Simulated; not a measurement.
**Se: one candidate of a structure search**

Where does this trial cell of Se go when cell and atoms are let free?

Method: DFT PBE, scalar-relativistic, plane waves, PAW.

1 further run of the same task is left out (set aside as unsound or not needed).

## Step 1: The starting structure

The structure is hexagonal, space group P6/mmm (No. 191). Conventional cell: a = 4.547 Å, b = 4.547 Å, c = 17.000 Å, α = 90.00°, β = 90.00°, γ = 120.00°. Around Se (site symmetry 6mm) lie 1 Se at 1.45 Å. Around Se (site symmetry 6/mmm) lie 2 Se at 1.45 Å.

Structure file:

```xyz
3
Lattice="4.5474 0.0000 0.0000 -2.2737 3.9382 0.0000 0.0000 0.0000 17.0000" Properties=species:S:1:pos:R:3 pbc="T T F"
Se    0.0000    0.0000    7.0453
Se    0.0000    0.0000    9.9547
Se    0.0000    0.0000    8.5000
```

Recipe of the guess: random sheet by layer group and Wyckoff sites. Lengths come from tabulated atomic sizes and are only a guess.

Only a and b are periodic; c spans vacuum, so the box's volume, pressure and space group aren't properties of the sheet.

## Step 2: Probe: one point on a coarse mesh

The input, input.yaml:

```yaml
crystal:
  lattice:
    - [4.547393, 0.0, 0.0]
    - [-2.273697, 3.938158, 0.0]
    - [0.0, 0.0, 17.0]
  atoms:
    - { symbol: Se, position: [0.0, 0.0, 0.41443024] }
    - { symbol: Se, position: [0.0, 0.0, 0.58556976] }
    - { symbol: Se, position: [0.0, 0.0, 0.5] }
  periodic: [true, true, false]
basis:
  ecutwfc: 420
kpoints:
  mp_grid: { grid: [6, 6, 1] }
hamiltonian:
  xc: pbe
scf:
  occupations: { method: gaussian, width: 0.1 }
  lower_state_search: "off"
output:
  forces: true
  stress: true
  eigenvalues: true
```

The run is started by

```console
> dft run input.yaml --threads 1 --pin off --max-ram 2048MiB --backend cpu --events-out ev --progress --plain --runs-dir out
```

Log, cut to the lines that bear on the results:

```text
[...]
SCF converged after 9 iterations
Free energy (F): -16366.543368 eV
[...]
E sigma→0 (E₀):  -16366.538946 eV
Entropy (-TS):   -0.008845 eV (-2.948 meV/atom)
Fermi energy:    -3.309425 eV
[...]
--- Forces (eV/Å), atoms counted from 1 ---
  atom   1  Se    -0.00000000    -0.00000000   -82.11446803
  atom   2  Se     0.00000000     0.00000000    82.11446803
  atom   3  Se     0.00000000     0.00000000     0.00000000
[...]
--- 2D stress c σ (N/m, compression-positive) ---
       -0.811909       0.000000       0.000000
        0.000000      -0.811909       0.000000
        0.000000       0.000000       0.000000
  P = ½ c Tr σ = -0.8119 N/m
--- Band table (eV; the first three rows and the last of 7) ---
[...]
  ° read free of the cell's end (the report's vacuum.weakly_bound_levels)
```

Run time: 20 s. Hardware: 1 thread of Arm Neoverse N1, shared host; peak memory 0.59 GiB.

From the probe: largest force 82.11 eV/Å, gap on this mesh none (metal). A cheap, loose relaxation comes first.

## Step 3: Coarse relaxation

Changes to input.yaml since step 2:

```diff
@@ -23 +23,6 @@
   eigenvalues: true
+relax:
+  adjacent_minimum: "off"
+  f_tol: 0.04
+  max_steps: 70
+  cell: { stress_2d_tol: 0.16 }
```

The run is started by

```console
> dft run input.yaml --threads 1 --pin off --max-ram 2048MiB --backend cpu --events-out ev --progress --plain --runs-dir out
```

Log:

```text
Warning: crystal.periodic: the lattice vector that does not repeat stood 0.000° off the slab's normal, 17.000 Å along it as the deck builds it. The run solves the slab on a vector along the normal, 29.619 Å long, with every atom where it was (on the deck's vector they left 14.09 Å outside them, and the widest stretch free of ions among them is 1.45 Å). A fractional position that the run reports is one of the run's cell, which starts as this one, and not of the deck's: it goes into a deck with that cell's vectors. The slab on that cell runs as it stands in a deck that lists each atom with its symbol and moment, types crystal.periodic and leaves out crystal.checkpoint, crystal.saddle_side, crystal.structure_sha256, crystal.space_group, crystal.setting, crystal.reduce_to_primitive, crystal.supercell, crystal.defects and each atom's wyckoff. Where those keys changed the vectors of the plane, lay the indices of each lattice_plane and lattice_line anew on these rows. Along the normal they count this vector already. An outside_sphere can name other atoms there (type this run's as sites). In the order of the run's atom list the slab is: crystal.lattice: [[4.547393, 0.0, 0.0], [-2.273697, 3.938158, 0.0], [0.0, -0.0, 29.61874368]]; position: [0.0, 0.0, 0.23786674263153615]; position: [0.0, 0.0, 0.336094131052624]; position: [0.0, 0.0, 0.2869804368420801];
Warning: RAYON_NUM_THREADS=1 ignored (pool sized by the plan → 1); use --threads N
crystal.periodic: the lattice vector that does not repeat stood 0.000° off the slab's normal, 17.000 Å along it as the deck builds it. The run solves the slab on a vector along the normal, 29.619 Å long, with every atom where it was (on the deck's vector they left 14.09 Å outside them, and the widest stretch free of ions among them is 1.45 Å). A fractional position that the run reports is one of the run's cell, which starts as this one, and not of the deck's: it goes into a deck with that cell's vectors. The slab on that cell runs as it stands in a deck that lists each atom with its symbol and moment, types crystal.periodic and leaves out crystal.checkpoint, crystal.saddle_side, crystal.structure_sha256, crystal.space_group, crystal.setting, crystal.reduce_to_primitive, crystal.supercell, crystal.defects and each atom's wyckoff. Where those keys changed the vectors of the plane, lay the indices of each lattice_plane and lattice_line anew on these rows. Along the normal they count this vector already. An outside_sphere can name other atoms there (type this run's as sites). In the order of the run's atom list the slab is: crystal.lattice: [[4.547393, 0.0, 0.0], [-2.273697, 3.938158, 0.0], [0.0, -0.0, 29.61874368]]; position: [0.0, 0.0, 0.23786674263153615]; position: [0.0, 0.0, 0.336094131052624]; position: [0.0, 0.0, 0.2869804368420801];
Engine: dft, aarch64-unknown-linux-gnu
Pseudopotentials: kind: paw
Pseudopotential: Se, paw, valence charge 16, recommended cutoff 420 eV (normal), Se.paw
Functional definition: PBE
  parameter kappa = 0.804
  parameter beta = 0.06672455060314922
  exchange = pbe_x(kappa = kappa, mu = beta*pi^2/3)
  correlation = pbe_c(beta = beta)
Crystal: 3 atoms, lattice volume = 530.423 Å³
Basis set: ecut = 420 eV, 10449 PW (Γ), exchange–correlation on 64×64×400 points (8 copies of the dense FFT grid, shifted against one another)
Bands: 29, of which v1, the nominal top of the filled ones, is band 24 counted from 1 (23 counted from 0)
Symmetry: 24 space group operations
Space group: P6/mmm (ITA 191), of the structure as read, at distance tolerance 8.1e-5 Å
k-points: 7 of 36
Non-local potential: Se, projectors of the file, l = 0: 2, l = 1: 2, l = 2: 3, l = 3: 1
PAW form: soft (Blöchl's): semilocal exchange-correlation on the pseudo side does not see the compensation charge
PAW one-centre angular grid: Se, 590 points (default); XC on 64 Gauss nodes
Initial density: superposition of atomic densities (neutral atoms: chi_scale 0, normalization atom), corrected by the library's trained network
Initial wavefunctions: pseudopotential atomic-orbital guess
Functional: x = pbe(κ = 0.804, μ = 0.2195149727645171), c = pbe(β = 0.06672455060314922)
SCF iter   1: F=—  HF=-16366.787814 eV  |F-HF|=—  |Δ(HF+E_count)|=         —  Δρ=8.07e-3  dr2=7.58e-1  ethr=1.77e-3  ⟨swp⟩=12.9  Hψ=1545  notcnv=0
preconditioner: auto → LDOS  [insulator: Δε(μ)=0.442 eV  Ē_g=8.853 eV  σ=0.100 eV  W_gap=0.56  n_scr=70 (ndim 8)  ℏωp=6.0 eV  f_vac=0.785  D(μ)=1.67/eV (n_scr^D=6)  ε∞_Penn≈1.5  β→1.0]
SCF iter   2: F=—  HF=-16366.562177 eV  |F-HF|=—  |Δ(HF+E_count)|=   2.26e-1  Δρ=4.34e-3  dr2=8.87e-2  ethr=1.58e-3  ⟨swp⟩=6.0  Hψ=429  notcnv=0  defer=5
SCF iter   3: F=—  HF=-16366.548620 eV  |F-HF|=—  |Δ(HF+E_count)|=   1.36e-2  Δρ=9.76e-4  dr2=1.91e-2  ethr=1.85e-4  ⟨swp⟩=5.4  Hψ=461  notcnv=0  defer=5
SCF iter   4: F=—  HF=-16366.544172 eV  |F-HF|=—  |Δ(HF+E_count)|=   4.45e-3  Δρ=4.66e-4  dr2=3.52e-3  ethr=3.97e-5  ⟨swp⟩=3.0  Hψ=451  notcnv=0  defer=5
SCF iter   5: F=—  HF=-16366.543402 eV  |F-HF|=—  |Δ(HF+E_count)|=   7.70e-4  Δρ=1.76e-4  dr2=5.78e-4  ethr=7.33e-6  ⟨swp⟩=3.6  Hψ=456  notcnv=0  defer=5
SCF iter   6: F=—  HF=-16366.543338 eV  |F-HF|=—  |Δ(HF+E_count)|=   6.35e-5  Δρ=4.32e-5  dr2=3.53e-5  ethr=1.20e-6  ⟨swp⟩=3.7  Hψ=407  notcnv=0  defer=5
SCF iter   7: F=—  HF=-16366.543367 eV  |F-HF|=—  |Δ(HF+E_count)|=   2.87e-5  Δρ=1.44e-5  dr2=9.60e-7  ethr=7.35e-8  ⟨swp⟩=4.3  Hψ=437  notcnv=0  defer=5
SCF iter   8: F=—  HF=-16366.543368 eV  |F-HF|=—  |Δ(HF+E_count)|=   9.49e-7  Δρ=5.37e-6  dr2=1.37e-7  ethr=2.08e-10  ⟨swp⟩=22.4  Hψ=2245  notcnv=0
iter 9 did not close the SCF: its close was put off until two iterations running show no level that it waits for move by more than its bar (scf_convergence_deferred on its scf_iter line)
SCF iter   9: F=-16366.543368 eV  HF=-16366.543368 eV  |F-HF|=1.49e-8  |Δ(HF+E_count)|=   6.14e-8  Δρ=2.41e-6  dr2=1.87e-8  ethr=2.08e-10  ⟨swp⟩=10.7  Hψ=1424  notcnv=0
SCF iter  10: F=-16366.543368 eV  HF=-16366.543368 eV  |F-HF|=1.08e-9  |Δ(HF+E_count)|=   4.22e-9  Δρ=4.50e-7  dr2=1.51e-9  ethr=3.90e-11  ⟨swp⟩=5.7  Hψ=1151  notcnv=0
SCF 1 converged in 10 iterations: F = -16366.543368 eV  dr2 = 1.51e-9
relax step   1: F+E_penalty+E_count = -16366.54336790 eV  Δ(F+E_penalty+E_count) = +0.000e0 eV  max|allowed force component| = 8.211e1 eV/Å  Δτ_max = 0.0000 Å  P = -0.812 N/m  Ω = 530.423 Å³  fix = [c, alpha, beta]  reactions: c -0.000 N/m  (10 SCF iters, dr2 threshold 1.00e-7 eV, accepted)
Crystal: 3 atoms, lattice volume = 530.372 Å³
Initial density: handed on by an earlier stage of this run
Initial wavefunctions: those handed on with the density
iter 1 solved again at ethr=9.63e-4 eV; its pass at ethr=3.10e-3 eV (dr2=4.62e-1 eV) is discarded
SCF iter   1: F=—  HF=-16388.786522 eV  |F-HF|=—  |Δ(HF+E_count)|=         —  Δρ=1.30e-2  dr2=4.64e-1  ethr=9.63e-4  ⟨swp⟩=1.3  Hψ=1131  notcnv=0
preconditioner: auto → LDOS  [insulator: Δε(μ)=0.166 eV  Ē_g=8.554 eV  σ=0.100 eV  W_gap=0.61  n_scr=70 (ndim 8)  ℏωp=6.0 eV  f_vac=0.766  D(μ)=2.42/eV (n_scr^D=8)  ε∞_Penn≈1.5  β→1.0]
SCF iter   2: F=—  HF=-16388.957887 eV  |F-HF|=—  |Δ(HF+E_count)|=   1.71e-1  Δρ=3.81e-3  dr2=8.11e-2  ethr=9.63e-4  ⟨swp⟩=4.3  Hψ=468  notcnv=0  defer=1
SCF iter   3: F=—  HF=-16388.852341 eV  |F-HF|=—  |Δ(HF+E_count)|=   1.06e-1  Δρ=9.78e-4  dr2=3.81e-3  ethr=1.69e-4  ⟨swp⟩=3.1  Hψ=505  notcnv=0
SCF iter   4: F=—  HF=-16388.849571 eV  |F-HF|=—  |Δ(HF+E_count)|=   2.77e-3  Δρ=2.53e-4  dr2=8.74e-4  ethr=7.93e-6  ⟨swp⟩=2.4  Hψ=401  notcnv=0
SCF iter   5: F=—  HF=-16388.849858 eV  |F-HF|=—  |Δ(HF+E_count)|=   2.87e-4  Δρ=1.44e-4  dr2=2.14e-4  ethr=1.82e-6  ⟨swp⟩=2.6  Hψ=257  notcnv=0
SCF iter   6: F=—  HF=-16388.849941 eV  |F-HF|=—  |Δ(HF+E_count)|=   8.23e-5  Δρ=6.47e-5  dr2=4.74e-5  ethr=4.47e-7  ⟨swp⟩=2.0  Hψ=372  notcnv=0
SCF iter   7: F=—  HF=-16388.849936 eV  |F-HF|=—  |Δ(HF+E_count)|=   4.35e-6  Δρ=1.20e-5  dr2=6.99e-7  ethr=9.88e-8  ⟨swp⟩=3.0  Hψ=290  notcnv=0
SCF iter   8: F=-16388.849936 eV  HF=-16388.849936 eV  |F-HF|=9.73e-8  |Δ(HF+E_count)|=   8.06e-9  Δρ=2.54e-6  dr2=6.75e-8  ethr=6.25e-10  ⟨swp⟩=10.7  Hψ=1077  notcnv=0
SCF 2 converged in 8 iterations: F = -16388.849936 eV  dr2 = 6.75e-8
relax step   2: F+E_penalty+E_count = -16388.84993632 eV  Δ(F+E_penalty+E_count) = -2.231e1 eV  max|allowed force component| = 3.818e1 eV/Å  Δτ_max = 0.1950 Å  P = -0.915 N/m  Ω = 530.372 Å³  energy of the carried Pulay correction = +2.763e-5 eV  fix = [c, alpha, beta]  reactions: c -0.000 N/m  (8 SCF iters, dr2 threshold 3.00e-7 eV, accepted)
Crystal: 3 atoms, lattice volume = 507.108 Å³
Basis set: ecut = 420 eV, 9957 PW (Γ), exchange–correlation on 64×64×400 points (8 copies of the dense FFT grid, shifted against one another)
iter 1 solved again at ethr=3.94e-4 eV; its pass at ethr=3.10e-3 eV (dr2=1.89e-1 eV) is discarded
SCF iter   1: F=—  HF=-16398.217432 eV  |F-HF|=—  |Δ(HF+E_count)|=         —  Δρ=6.95e-3  dr2=1.93e-1  ethr=3.94e-4  ⟨swp⟩=2.0  Hψ=1180  notcnv=0
preconditioner: auto → LDOS  [insulator: Δε(μ)=0.131 eV  Ē_g=8.100 eV  σ=0.100 eV  W_gap=0.63  n_scr=70 (ndim 8)  ℏωp=6.2 eV  f_vac=0.757  D(μ)=4.43/eV (n_scr^D=10)  ε∞_Penn≈1.6  β→1.0]
SCF iter   2: F=—  HF=-16398.225691 eV  |F-HF|=—  |Δ(HF+E_count)|=   8.26e-3  Δρ=2.41e-3  dr2=6.45e-2  ethr=3.94e-4  ⟨swp⟩=3.1  Hψ=454  notcnv=0
SCF iter   3: F=—  HF=-16398.193924 eV  |F-HF|=—  |Δ(HF+E_count)|=   3.18e-2  Δρ=9.07e-4  dr2=9.43e-3  ethr=1.34e-4  ⟨swp⟩=2.7  Hψ=452  notcnv=0
SCF iter   4: F=—  HF=-16398.192047 eV  |F-HF|=—  |Δ(HF+E_count)|=   1.88e-3  Δρ=4.49e-4  dr2=5.30e-3  ethr=1.96e-5  ⟨swp⟩=2.0  Hψ=387  notcnv=0
SCF iter   5: F=—  HF=-16398.191210 eV  |F-HF|=—  |Δ(HF+E_count)|=   8.36e-4  Δρ=3.17e-4  dr2=1.73e-3  ethr=1.10e-5  ⟨swp⟩=2.0  Hψ=240  notcnv=0
SCF iter   6: F=—  HF=-16398.190760 eV  |F-HF|=—  |Δ(HF+E_count)|=   4.50e-4  Δρ=1.39e-4  dr2=2.63e-4  ethr=3.61e-6  ⟨swp⟩=2.3  Hψ=369  notcnv=0
SCF iter   7: F=—  HF=-16398.190724 eV  |F-HF|=—  |Δ(HF+E_count)|=   3.65e-5  Δρ=6.91e-5  dr2=4.38e-5  ethr=5.48e-7  ⟨swp⟩=2.1  Hψ=374  notcnv=0
SCF iter   8: F=—  HF=-16398.190715 eV  |F-HF|=—  |Δ(HF+E_count)|=   9.09e-6  Δρ=1.57e-5  dr2=2.28e-6  ethr=9.13e-8  ⟨swp⟩=2.3  Hψ=318  notcnv=0
SCF iter   9: F=-16398.190715 eV  HF=-16398.190715 eV  |F-HF|=4.22e-8  |Δ(HF+E_count)|=   1.55e-7  Δρ=3.56e-6  dr2=1.39e-7  ethr=6.25e-10  ⟨swp⟩=8.1  Hψ=1283  notcnv=0
SCF 3 converged in 9 iterations: F = -16398.190715 eV  dr2 = 1.39e-7
relax step   3: F+E_penalty+E_count = -16398.19071453 eV  Δ(F+E_penalty+E_count) = -9.341e0 eV  max|allowed force component| = 1.826e1 eV/Å  Δτ_max = 0.1699 Å  P = -1.085 N/m  Ω = 507.108 Å³  energy of the carried Pulay correction = +1.284e-2 eV  fix = [c, alpha, beta]  reactions: c -0.000 N/m  (9 SCF iters, dr2 threshold 3.00e-7 eV, accepted)
[... 17 lines left out ...]
relax step   4: F+E_penalty+E_count = -16402.94687007 eV  Δ(F+E_penalty+E_count) = -4.756e0 eV  max|allowed force component| = 6.438e0 eV/Å  Δτ_max = 0.2000 Å  P = -1.360 N/m  Ω = 466.869 Å³  energy of the carried Pulay correction = +3.643e-2 eV  fix = [c, alpha, beta]  reactions: c -0.000 N/m  (10 SCF iters, dr2 threshold 3.00e-7 eV, accepted)
Crystal: 3 atoms, lattice volume = 419.589 Å³
Basis set: ecut = 420 eV, 8223 PW (Γ), exchange–correlation on 64×64×400 points (8 copies of the dense FFT grid, shifted against one another)
iter 1 solved again at ethr=4.04e-5 eV; its pass at ethr=3.10e-3 eV (dr2=1.94e-2 eV) is discarded
SCF iter   1: F=—  HF=-16404.145991 eV  |F-HF|=—  |Δ(HF+E_count)|=         —  Δρ=2.66e-3  dr2=2.02e-2  ethr=4.04e-5  ⟨swp⟩=2.0  Hψ=1395  notcnv=0
preconditioner: auto → LDOS  [metal: Δε(μ)=0.096 eV  Ē_g=8.549 eV  σ=0.100 eV  W_gap=0.47  n_scr=46 (ndim 8)  ℏωp=7.3 eV  f_vac=0.733  D(μ)=4.13/eV (n_scr^D=12)  β→1.0]
SCF iter   2: F=—  HF=-16404.145640 eV  |F-HF|=—  |Δ(HF+E_count)|=   3.51e-4  Δρ=8.41e-4  dr2=5.95e-3  ethr=4.04e-5  ⟨swp⟩=2.0  Hψ=402  notcnv=0
SCF iter   3: F=—  HF=-16404.143654 eV  |F-HF|=—  |Δ(HF+E_count)|=   1.99e-3  Δρ=2.69e-4  dr2=4.00e-4  ethr=1.24e-5  ⟨swp⟩=2.0  Hψ=391  notcnv=0
SCF iter   4: F=—  HF=-16404.143586 eV  |F-HF|=—  |Δ(HF+E_count)|=   6.81e-5  Δρ=4.82e-5  dr2=3.77e-5  ethr=8.33e-7  ⟨swp⟩=2.0  Hψ=372  notcnv=0
SCF iter   5: F=—  HF=-16404.143595 eV  |F-HF|=—  |Δ(HF+E_count)|=   8.39e-6  Δρ=1.91e-5  dr2=5.71e-6  ethr=7.86e-8  ⟨swp⟩=2.0  Hψ=373  notcnv=0
SCF iter   6: F=—  HF=-16404.143593 eV  |F-HF|=—  |Δ(HF+E_count)|=   1.70e-6  Δρ=7.57e-6  dr2=1.09e-6  ethr=1.19e-8  ⟨swp⟩=2.0  Hψ=376  notcnv=0
SCF iter   7: F=-16404.143593 eV  HF=-16404.143593 eV  |F-HF|=4.33e-9  |Δ(HF+E_count)|=   2.40e-7  Δρ=3.43e-6  dr2=1.30e-7  ethr=6.25e-10  ⟨swp⟩=10.1  Hψ=1006  notcnv=0
SCF 5 converged in 7 iterations: F = -16404.143593 eV  dr2 = 1.30e-7
relax step   5: F+E_penalty+E_count = -16404.14359327 eV  Δ(F+E_penalty+E_count) = -1.197e0 eV  max|allowed force component| = 2.844e0 eV/Å  Δτ_max = 0.1143 Å  P = -1.216 N/m  Ω = 419.589 Å³  energy of the carried Pulay correction = +6.671e-2 eV  fix = [c, alpha, beta]  reactions: c -0.000 N/m  (7 SCF iters, dr2 threshold 3.00e-7 eV, accepted)
Step failed. What follows is not a result of the run: it is the report of the last solve that finished, which converged after 7 SCF iterations.
Free energy (F): -16404.143593 eV
Harris-Foulkes:  -16404.143593 eV  (|F-HF|=4.33e-9)
Internal energy: -16404.121784 eV  (E = F + TS)
E sigma→0 (E₀):  -16404.132689 eV
Entropy (-TS):   -0.021809 eV (-7.270 meV/atom)
Fermi energy:    -4.906750 eV
--- Per-component energies (eV) ---
  E_band       = -1796.038645
  E_kinetic    = 352.820404
  E_local      = -87158.141177  (includes V_loc(G=0)·N_el)
  E_nonlocal   = -1783.518800
  E_hartree    = 43214.863568
  E_xc         = -309.268886
  E_vxc        = -289.765809  (∫ρ·V_xc dr)
  E_paw        = -5735.972509  (= ΣΔE_a)
  E_vpaw       = 652.912174  (= ΣTr[D̂ρ^β])
  E_aug_tail   = -0.000892  (compensation charges beyond the density's cutoff)
  E_ewald      = 35015.096508
  E_smearing   = -0.021809  (= −TS)
  E_closure    = 0.000000  (closes the sum)
  Σ components = -16404.143593   (vs F -16404.143593, Δ=0.00e0)
--- Forces (eV/Å), atoms counted from 1 ---
  atom   1  Se     0.00000000    -0.00000000    -2.84376709
  atom   2  Se    -0.00000000     0.00000000     2.84376709
  atom   3  Se     0.00000000    -0.00000000     0.00000000
  max |Σ_I F_I| component: 1.72e-26 eV/Å
--- 2D stress c σ (N/m, compression-positive) ---
       -1.535077       0.000000      -0.000000
        0.000000      -1.535077       0.000000
       -0.000000       0.000000      -0.000000
  P = ½ c Tr σ = -1.5351 N/m
--- Band table (eV; the first three rows and the last of 7) ---
  k-point 0: bands = ["-53.9042", "-53.7912", "-53.7912", "-53.6546", "-53.6546", "-53.0161", "-52.9906", "-52.9277", "-52.9277", "-52.9248", "-52.9248", "-52.7329", "-52.7329", "-52.7328", "-52.7328", "-21.0720", "-18.6673", "-15.3367", "-10.5420", "-7.7613", "-7.7613", "-5.6401", "-5.6401", "-5.2194", "-3.6244", "-3.6244", "-1.1917", "-1.0389", "-0.3492"]
  k-point 1: bands = ["-53.9042", "-53.7912", "-53.7912", "-53.6546", "-53.6546", "-53.0161", "-52.9905", "-52.9277", "-52.9277", "-52.9248", "-52.9248", "-52.7328", "-52.7328", "-52.7328", "-52.7328", "-21.0173", "-18.6092", "-15.2658", "-10.4798", "-8.3561", "-7.8767", "-6.2491", "-5.7599", "-5.0891", "-4.1691", "-3.7334", "-0.7566", "-0.3041", "-0.0203"]
  k-point 2: bands = ["-53.9041", "-53.7912", "-53.7912", "-53.6546", "-53.6545", "-53.0160", "-52.9905", "-52.9277", "-52.9277", "-52.9248", "-52.9248", "-52.7328", "-52.7328", "-52.7327", "-52.7327", "-20.9040", "-18.4886", "-15.1164", "-10.3453", "-9.2762", "-8.0912", "-7.2078", "-5.9817", "-5.0803", "-4.8366", "-3.9368", "-0.0286", "0.2277", "0.8787"]
  k-point 6: bands = ["-53.9041", "-53.7912", "-53.7912", "-53.6545", "-53.6545", "-53.0160", "-52.9905", "-52.9277", "-52.9277", "-52.9248", "-52.9248", "-52.7327", "-52.7327", "-52.7327", "-52.7327", "-20.8159", "-18.3945", "-14.9984", "-10.2353", "-9.1536", "-9.1536", "-7.0919", "-7.0919", "-4.9587", "-4.9587", "-4.6690", "1.0323", "2.0029", "2.0029"]
  the weakly bound empty levels are not read free of the cell's end (walk_step)
End of that report.
Error: this geometry's ions and any external_charges that add to its thickness leave 10.35 Å inside the cut of a slab, less than keeps its energies, forces and levels apart from the length of the vector that does not repeat. The run stands on 29.6 Å: of a walk, start a new run from the last geometry that it wrote, on the cell written with it and without its state (checkpoint.read): that run sets the vector longer where half of it is under 11.4 Å longer than that thickness; else type it 32.8 Å high, and each fraction along it times the written length over the new; of a band, list its images (neb.initial_path)
```

It took 85 s on 1 thread of Arm Neoverse N1, shared host; peak memory 0.59 GiB.

The run ended with an error.

[end of part 1 of 4]
